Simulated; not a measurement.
**La2B2Ir3: from a guess to a relaxed structure**

The task: take a trial cell of La2B2Ir3 to zero force and stress.

Program: an electronic-structure code. Level of theory: DFT PBE, scalar-relativistic, plane waves, PAW. These are calculated values, not measurements.

## Step 1: The structure to begin with

The structure is tetragonal, space group P4/mmm (No. 123). The conventional cell has a = 4.691 Å, b = 4.691 Å, c = 5.099 Å, α = 90.00°, β = 90.00°, γ = 90.00°. La (site symmetry 4/mmm) has 4 Ir at 2.35 Å in its first shell of neighbours. La (site symmetry 4/mmm) has 4 B at 2.35 Å and 2 Ir at 2.55 Å in its first shell of neighbours. B (site symmetry mmm) is surrounded by 2 La at 2.35 Å and 2 Ir at 2.55 Å. Around Ir (site symmetry mmm) lie 2 La at 2.35 Å and 2 Ir at 2.35 Å and 2 B at 2.55 Å. Ir (site symmetry 4/mmm) has 4 Ir at 2.35 Å and 2 La at 2.55 Å in its first shell of neighbours.

Coordinates:

```cif
data_structure
_symmetry_space_group_name_H-M 'P 1'
_symmetry_Int_Tables_number 1
_cell_length_a 4.6910
_cell_length_b 4.6910
_cell_length_c 5.0988
_cell_angle_alpha 90.000
_cell_angle_beta 90.000
_cell_angle_gamma 90.000
_cell_volume 112.20
loop_
_atom_site_label
_atom_site_type_symbol
_atom_site_fract_x
_atom_site_fract_y
_atom_site_fract_z
_atom_site_occupancy
La1 La 0.50000 0.50000 0.50000 1
La2 La 0.00000 0.00000 0.00000 1
B1 B 0.50000 0.00000 0.00000 1
B2 B 0.00000 0.50000 0.00000 1
Ir1 Ir 0.50000 0.00000 0.50000 1
Ir2 Ir 0.00000 0.50000 0.50000 1
Ir3 Ir 0.00000 0.00000 0.50000 1
```

The cell is invented: random cell by space group and Wyckoff sites (P4/mmm, No. 123). Lengths come from tabulated atomic sizes and are only a guess.

## Step 2: A first look at the guess

input.yaml

```yaml
crystal:
  lattice:
    - [4.69101791, 0.0, 0.0]
    - [0.0, 4.69101791, 0.0]
    - [0.0, 0.0, 5.09881527]
  atoms:
    - { symbol: La, position: [0.5, 0.5, 0.5] }
    - { symbol: La, position: [0.0, 0.0, 0.0] }
    - { symbol: B, position: [0.5, 0.0, 0.0] }
    - { symbol: B, position: [0.0, 0.5, 0.0] }
    - { symbol: Ir, position: [0.5, 0.0, 0.5] }
    - { symbol: Ir, position: [0.0, 0.5, 0.5] }
    - { symbol: Ir, position: [0.0, 0.0, 0.5] }
basis:
  ecutwfc: 420
kpoints:
  mp_grid: { grid: [4, 4, 4] }
hamiltonian:
  xc: pbe
scf:
  occupations: { method: gaussian, width: 0.1 }
  lower_state_search: "off"
output:
  forces: true
  stress: true
  eigenvalues: true
```

The run is started by

```console
$ dft run input.yaml --threads 1 --pin off --max-ram 2560MiB --backend cpu --events-out ev --progress --plain --runs-dir out
```

Log, cut to the lines that bear on the results:

```text
[...]
SCF converged after 9 iterations
Free energy (F): -48605.554841 eV
[...]
E sigma→0 (E₀):  -48605.535992 eV
Entropy (-TS):   -0.037699 eV (-5.386 meV/atom)
Fermi energy:    18.030859 eV
[...]
--- Forces (eV/Å), atoms counted from 1 ---
  atom   1  La     0.00000000     0.00000000     0.00000000
  atom   2  La    -0.00000000    -0.00000000     0.00000000
  atom   3  B      0.00000000     0.00000000     0.00000000
  atom   4  B      0.00000000     0.00000000     0.00000000
  atom   5  Ir     0.00000000     0.00000000     0.00000000
  atom   6  Ir     0.00000000     0.00000000     0.00000000
  atom   7  Ir    -0.00000000    -0.00000000     0.00000000
[...]
--- Stress (GPa, compression-positive) ---
       82.423541       0.000000       0.000000
        0.000000      82.423541       0.000000
        0.000000       0.000000       7.721784
  P = ⅓ Tr σ = 57.5230 GPa (575.230 kbar)
--- Band table (eV; the first three rows and the last of 18) ---
[...]
```

It took 13 s on 1 thread of Intel Xeon at 2.50GHz (Skylake/Cascade Lake), shared host; peak memory 0.44 GiB.

Read-out: pressure 57.5 GPa, largest force 0.00 eV/Å, gap on this mesh none (metal). A guess like this is first relaxed loosely on the coarse mesh.

(Part 1 of 4 ends here.)
